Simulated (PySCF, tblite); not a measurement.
# C5H6GeO3: geometry, infrared bands and NMR shifts

What infrared bands and NMR shifts should C5H6GeO3 (`C[O][GeH2][C]#CC(=O)C=O`) show?

The runs use tblite 0.8.0 and PySCF 2.14.0, with density-fitted response routines of our own; the level of theory stands in each step. All values are computed, except where a source is named. Atoms are numbered from 0 throughout.

## (1) The starting structure

15 atoms, charge 0, multiplicity 1; geometry from: force field or distance geometry start.

Bonds of the start (Å): C0–O1 1.41, O1–Ge2 1.82, Ge2–C3 1.88, C3–C4 1.21, C4–C5 1.43, C5–O6 1.26, C5–C7 1.48, C7–O8 1.25, C0–H9 1.11, C0–H10 1.10, C0–H11 1.12, Ge2–H12 1.54, Ge2–H13 1.55, C7–H14 1.07.

## (2) Relaxing the molecule with GFN2-xTB

The job: settings as JSON, then the geometry in Å.

```
{"job": {"kind": "relax", "xc": "GFN2-xTB", "basis": "xTB"}, "charge": 0, "multiplicity": 1}
C     -2.368200     1.382900     0.142900
O     -2.360900     0.540800    -0.983500
Ge    -1.728700    -1.070800    -0.430300
C      0.131400    -0.961500    -0.159400
C      1.320500    -0.903200     0.037900
C      2.736000    -0.817900     0.245300
O      3.458900    -1.828700     0.043400
C      3.367100     0.437600     0.703800
O      2.668400     1.457900     0.908100
H     -2.755900     2.378400    -0.171500
H     -1.357500     1.530200     0.556500
H     -3.072700     1.000200     0.928200
H     -2.034000    -2.120200    -1.521600
H     -2.436100    -1.502900     0.876100
H      4.427400     0.485200     0.859600
```

Started as:

```console
OMP_NUM_THREADS=1 python probes_run.py task.json out
```

One launch serves the whole session: the jobs run in the order shown.

The log of the run:

```text
step      E/eV     max force
  0    -755.03747    4.813
  1    -755.16031    5.673
  2    -755.38747    1.125
  3    -755.41474    0.780
  4    -755.43962    0.770
  5    -755.44838    0.734
  6    -755.46237    0.425
  7    -755.47915    0.451
  8    -755.49109    0.401
  9    -755.49976    0.249
 10    -755.50607    0.222
 11    -755.51182    0.288
 12    -755.51832    0.294
 13    -755.52480    0.237
 14    -755.53114    0.257
 15    -755.53822    0.263
 16    -755.54627    0.314
 17    -755.55413    0.301
 18    -755.56050    0.195
 19    -755.56531    0.199
 20    -755.56947    0.193
 21    -755.57336    0.190
 22    -755.57676    0.165
 23    -755.57973    0.133
 24    -755.58223    0.127
 25    -755.58428    0.145
 26    -755.58595    0.113
 27    -755.58715    0.094
 28    -755.58795    0.070
 29    -755.58852    0.062
 30    -755.58893    0.050
 31    -755.58922    0.034
 32    -755.58943    0.035
 33    -755.58963    0.037
 34    -755.58986    0.034
 35    -755.59014    0.045
 36    -755.59043    0.042
 37    -755.59072    0.051
 38    -755.59099    0.044
 39    -755.59126    0.035
 40    -755.59155    0.048
 41    -755.59182    0.048
 42    -755.59202    0.040
 43    -755.59215    0.023
 44    -755.59224    0.031
 45    -755.59233    0.035
 46    -755.59243    0.031
 47    -755.59254    0.027
 48    -755.59268    0.031
 49    -755.59287    0.038
 50    -755.59313    0.049
 51    -755.59343    0.049
 52    -755.59374    0.053
 53    -755.59405    0.055
 54    -755.59447    0.061
 55    -755.59509    0.096
 56    -755.59592    0.100
 57    -755.59676    0.068
 58    -755.59739    0.060
 59    -755.59782    0.059
 60    -755.59823    0.079
 61    -755.59864    0.077
 62    -755.59898    0.120
 63    -755.59929    0.044
 64    -755.59963    0.039
 65    -755.59985    0.038
 66    -755.60000    0.023
 67    -755.60008    0.020
 68    -755.60013    0.017
 69    -755.60020    0.028
 70    -755.60029    0.034
 71    -755.60041    0.032
 72    -755.60058    0.035
 73    -755.60082    0.046
 74    -755.60115    0.063
 75    -755.60152    0.062
 76    -755.60184    0.049
 77    -755.60209    0.047
 78    -755.60235    0.057
 79    -755.60269    0.064
 80    -755.60305    0.057
 81    -755.60336    0.041
 82    -755.60362    0.041
 83    -755.60392    0.053
 84    -755.60428    0.075
 85    -755.60453    0.067
 86    -755.60475    0.033
 87    -755.60485    0.024
 88    -755.60492    0.028
 89    -755.60499    0.024
 90    -755.60508    0.021
 91    -755.60513    0.019
 92    -755.60516    0.014
 93    -755.60519    0.018
 94    -755.60524    0.021
 95    -755.60530    0.024
 96    -755.60536    0.022
 97    -755.60541    0.016
 98    -755.60545    0.014
 99    -755.60548    0.017
100    -755.60552    0.020
101    -755.60558    0.021
102    -755.60569    0.030
103    -755.60583    0.033
104    -755.60598    0.031
105    -755.60613    0.038
106    -755.60627    0.043
107    -755.60642    0.066
108    -755.60659    0.058
109    -755.60677    0.063
110    -755.60694    0.048
111    -755.60702    0.028
112    -755.60717    0.033
113    -755.60731    0.047
114    -755.60747    0.038
115    -755.60767    0.050
116    -755.60785    0.032
117    -755.60793    0.018
118    -755.60796    0.013
119    -755.60797    0.008
```

Along the way: (not every step is listed)

| step | energy from step 0 (eV) | largest force (eV/Å) |
| --- | --- | --- |
| 0 | 0.0000 | 4.8126 |
| 1 | -0.1228 | 5.6731 |
| 2 | -0.3500 | 1.1250 |
| 3 | -0.3773 | 0.7801 |
| 4 | -0.4022 | 0.7698 |
| 5 | -0.4109 | 0.7344 |
| 6 | -0.4249 | 0.4254 |
| 7 | -0.4417 | 0.4511 |
| 8 | -0.4536 | 0.4009 |
| 18 | -0.5230 | 0.1949 |
| 28 | -0.5505 | 0.0696 |
| 38 | -0.5535 | 0.0441 |
| 48 | -0.5552 | 0.0311 |
| 58 | -0.5599 | 0.0602 |
| 68 | -0.5627 | 0.0169 |
| 78 | -0.5649 | 0.0572 |
| 88 | -0.5675 | 0.0279 |
| 98 | -0.5680 | 0.0137 |
| 108 | -0.5691 | 0.0576 |
| 114 | -0.5700 | 0.0380 |
| 115 | -0.5702 | 0.0497 |
| 116 | -0.5704 | 0.0320 |
| 117 | -0.5705 | 0.0181 |
| 118 | -0.5705 | 0.0128 |
| 119 | -0.5705 | 0.0079 |

Distances of close pairs at the start and the end, largest changes first:

```csv
bond,before (Å),after (Å),change (Å)
O1–Ge2,1.817,1.740,-0.077
C7–O8,1.253,1.196,-0.057
C5–C7,1.478,1.535,+0.057
Ge2–H12,1.544,1.488,-0.057
C5–O6,1.259,1.207,-0.052
Ge2–H13,1.547,1.507,-0.040
Ge2–C3,1.883,1.919,+0.036
C7–H14,1.073,1.105,+0.032
```

The end geometry stands in the next job.

## (3) Harmonic vibrations with GFN2-xTB

The job: settings as JSON, then the geometry in Å.

```
{"job": {"kind": "ir", "xc": "GFN2-xTB", "basis": "xTB"}, "charge": 0, "multiplicity": 1}
C     -1.999171     1.472390     0.183086
O     -2.304368     0.367678    -0.647808
Ge    -1.803339    -1.282984    -0.417769
C      0.105056    -1.291390    -0.220852
C      1.291335    -1.123764    -0.039117
C      2.666080    -0.842090     0.215624
O      3.599620    -1.593118     0.067692
C      2.880778     0.586722     0.733859
O      2.006107     1.377415     0.937080
H     -2.373605     2.362045    -0.324486
H     -0.922296     1.572731     0.338059
H     -2.488801     1.385475     1.155533
H     -2.252940    -1.901166    -1.694004
H     -2.358894    -1.890395     0.844592
H      3.950025     0.808442     0.904150
```

The log of the run:

```text
mode    cm-1     km/mol
  1      21.8      0.40
  2      29.8      0.22
  3      70.5     16.55
  4      73.2      5.36
  5      85.2      4.35
  6     120.9      0.14
  7     144.0     10.74
  8     182.2      5.19
  9     230.0      0.37
 10     253.2     15.89
 11     304.0     37.83
 12     361.1      6.39
 13     485.3     98.17
 14     513.5    106.05
 15     515.4     14.44
 16     526.2      7.09
 17     617.0     10.59
 18     644.5     52.73
 19     685.0    240.59
 20     760.2    232.84
 21     819.9     23.59
 22     896.9      5.77
 23    1052.5     99.49
 24    1111.2     45.77
 25    1130.2      1.04
 26    1139.2      4.60
 27    1307.6     38.13
 28    1415.9      0.24
 29    1478.2      5.00
 30    1481.1      3.66
 31    1726.4    389.10
 32    1785.3    105.55
 33    1928.8    297.57
 34    2084.9    309.07
 35    2234.0     34.78
 36    2803.4     96.89
 37    2948.7     31.30
 38    2956.9     25.82
 39    2989.8     27.21
```

The strongest bands and the atoms that carry them (share of the mass-weighted mode):

```
cm⁻¹  km/mol                                  atoms
 514   106.0  O1 44 %, H12 16 %, Ge2 14 %, H13 11 %
 685   240.6                     H13 55 %, H12 37 %
 760   232.8                     H12 49 %, H13 46 %
1052    99.5                       O1 51 %, C0 44 %
1726   389.1                       C5 61 %, O6 38 %
1785   105.5                       C7 58 %, O8 41 %
1929   297.6                               H13 97 %
2085   309.1                               H12 96 %
```

## (4) NMR shieldings: PBE0/pcSseg-1

The job, as its differences from that of step 3:

```diff
@@ -1,2 +1,2 @@
-{"job": {"kind": "ir", "xc": "GFN2-xTB", "basis": "xTB"}, "charge": 0, "multiplicity": 1}
+{"job": {"kind": "nmr", "xc": "PBE0", "basis": "pcSseg-1"}, "charge": 0, "multiplicity": 1}
 C     -1.999171     1.472390     0.183086
```

With the program's defaults for keys left out, this is: GIAO PBE0/pcSseg-1 NMR shielding, non-relativistic, gas phase.

The log of the run:

```text
coarse grid: 63688 points
cycle   1  E = -2495.3878679087  dE =  8.657e-01  |g| = 1.508e+00  |ddm| = 4.164e+00
cycle   2  E = -2494.3016578997  dE =  1.086e+00  |g| = 2.820e+00  |ddm| = 4.258e+00
cycle   3  E = -2495.7002852995  dE = -1.399e+00  |g| = 3.844e-01  |ddm| = 3.344e+00
cycle   4  E = -2495.7222848451  dE = -2.200e-02  |g| = 1.558e-01  |ddm| = 4.071e-01
cycle   5  E = -2495.7252475167  dE = -2.963e-03  |g| = 6.581e-02  |ddm| = 1.519e-01
cycle   6  E = -2495.7260640910  dE = -8.166e-04  |g| = 1.463e-02  |ddm| = 5.487e-02
cycle   7  E = -2495.7261006795  dE = -3.659e-05  |g| = 6.721e-03  |ddm| = 1.520e-02
cycle   8  E = -2495.7261100706  dE = -9.391e-06  |g| = 1.907e-03  |ddm| = 6.146e-03
final grid: 134936 points
cycle   9  E = -2495.7261136683  dE =  2.643e-06  |g| = 3.934e-03  |ddm| = 4.830e-03
cycle  10  E = -2495.7260979661  dE =  1.570e-05  |g| = 9.084e-03  |ddm| = 9.589e-03
cycle  11  E = -2495.7261170293  dE = -1.906e-05  |g| = 6.609e-04  |ddm| = 6.941e-03
cycle  12  E = -2495.7261171198  dE = -9.045e-08  |g| = 9.743e-05  |ddm| = 5.264e-04
cycle  13  E = -2495.7261171217  dE = -1.887e-09  |g| = 1.831e-05  |ddm| = 9.480e-05
cycle  14  E = -2495.7261171217  dE = -6.003e-11  |g| = 8.114e-06  |ddm| = 2.396e-05
converged SCF energy = -2495.7261171217

GIAO shielding tensors (ppm)
atom      isotropic    diamagn.    paramagn.     s11        s22        s33       span
  0 C      129.812     246.502    -116.690    100.501    103.551    185.383     84.882
  1 O      337.468     399.650     -62.182    279.600    349.812    382.992    103.392
  2 Ge    1409.390    2755.912   -1346.522   1285.489   1346.325   1596.356    310.868
  3 C       68.350     270.864    -202.514     -9.122      9.820    204.351    213.473
  4 C       78.359     263.333    -184.973    -19.232     -7.926    262.236    281.469
  5 C        7.786     257.247    -249.461    -91.803     31.005     84.155    175.957
  6 O     -355.272     394.408    -749.680   -926.488   -513.806    374.479   1300.967
  7 C       -8.179     245.986    -254.165   -100.141      0.902     74.703    174.843
  8 O     -374.173     406.959    -781.132  -1021.591   -476.107    375.181   1396.772
  9 H       27.540      28.802      -1.262     23.104     25.125     34.391     11.286
 10 H       27.208      32.709      -5.501     21.919     26.143     33.561     11.642
 11 H       27.992      29.749      -1.758     23.879     25.296     34.800     10.921
 12 H       26.742      27.957      -1.214     19.752     21.781     38.694     18.941
 13 H       26.415      28.237      -1.822     20.068     21.548     37.628     17.560
 14 H       22.540      26.891      -4.351     21.846     22.559     23.214      1.368
```

It took 1.8 min on 1 thread of Intel Xeon at 2.50GHz, shared host; peak memory 1 GiB.

The references, computed at this level on geometries of the same kind, shield at (ppm): ¹H TMS 31.72, ¹³C TMS 186.9, ¹⁷O H2O 336.1, ⁷³Ge GeMe4 1331. Their shielding less the atom's gives the shift. The references are single molecules in the gas phase, so shifts against H2O, NH3, PH3, H3PO4 or CFCl3 are not on the usual liquid scales and can be off by tens of ppm. Atoms listed in one row are averaged.

| atoms | environment | σ (ppm) | δ (ppm) |
| --- | --- | --- | --- |
| C7 | aldehyde carbonyl carbon | -8.2 | 195.1 |
| C5 | carbonyl carbon of an ynone | 7.8 | 179.1 |
| C3 | alkyne carbon | 68.3 | 118.6 |
| C4 | alkyne carbon | 78.4 | 108.6 |
| C0 | methyl carbon bonded to O | 129.8 | 57.1 |
| H14 | hydrogen on an aldehyde carbonyl carbon | 22.54 | 9.18 |
| H12, H13 | hydrogen on a germanium bonded to C, O | 26.58 | 5.14 |
| H9, H10, H11 | hydrogen on a methyl carbon bonded to O | 27.58 | 4.14 |
| O8 | aldehyde oxygen | -374.2 | 710.3 |
| O6 | ketone oxygen | -355.3 | 691.4 |
| O1 | oxygen bonded to C, Ge | 337.5 | -1.4 |
| Ge2 | germanium bonded to C, O, 2 H | 1409 | -78 |

The run also stored atomic charges by several schemes (e):

| atoms | Mulliken | IAO | Hirshfeld | ESP fit |
| --- | --- | --- | --- | --- |
| C0 | -0.02 | -0.20 | -0.04 | -0.12 |
| O1 | -0.72 | -0.61 | -0.24 | -0.39 |
| Ge2 | 0.82 | 0.91 | 0.46 | 0.57 |
| C3 | -0.36 | -0.25 | -0.11 | -0.22 |
| C4 | 0.10 | -0.06 | -0.05 | -0.10 |
| C5 | 0.10 | 0.31 | 0.15 | 0.47 |
| O6 | -0.31 | -0.35 | -0.19 | -0.42 |
| C7 | 0.24 | 0.23 | 0.14 | 0.42 |
| O8 | -0.30 | -0.34 | -0.18 | -0.41 |

Mayer bond orders: C0–O1 0.89, O1–Ge2 0.88, Ge2–C3 0.78, C3–C4 2.50, C4–C5 0.92, C5–O6 1.94, C5–C7 0.91, C7–O8 2.04.

## (5) What came out

| quantity | value |
| --- | --- |
| strongest single infrared mode (GFN2-xTB) | 1726 cm⁻¹, 389 km/mol |
| zero-point energy (GFN2-xTB) | 57.1 kcal/mol |
| ¹³C shifts against TMS (PBE0/pcSseg-1) | 195.1, 179.1, 118.6, 108.6, 57.1 ppm |
| ¹H shifts against TMS (PBE0/pcSseg-1, means over atoms taken as alike) | 9.18, 5.14, 4.14 ppm |
| ¹⁷O shifts against H2O (PBE0/pcSseg-1) | 710.3, 691.4, -1.4 ppm |
| ⁷³Ge shifts against GeMe4 (PBE0/pcSseg-1) | -78 ppm |

In words: Over 119 steps the energy fell by 0.571 eV; of the close pairs, O1–Ge2 changed most, 1.817 to 1.740 Å. No mode is imaginary among the 39: a minimum at this level. The strongest single mode, at 1726 cm⁻¹, moves mainly C5 and O6. GFN2-xTB is a fitted tight-binding method: band positions and strengths are rough. Its intensities can rank the bands wrongly. C7 (aldehyde carbonyl carbon) lies farthest downfield among carbon, at 195.1 ppm; low-lying n→π* states of the double bond to the heteroatom give a large paramagnetic term (-254 ppm). H14 (hydrogen on an aldehyde carbonyl carbon) lies farthest downfield among hydrogen, at 9.18 ppm; the formyl region, downfield of aromatic protons. At PBE0/pcSseg-1: The widest tensor belongs to O8: span 1397 ppm, with a paramagnetic part of -781 ppm. Spin-orbit coupling is left out, which matters for shieldings and couplings at and beside the heavy atoms.
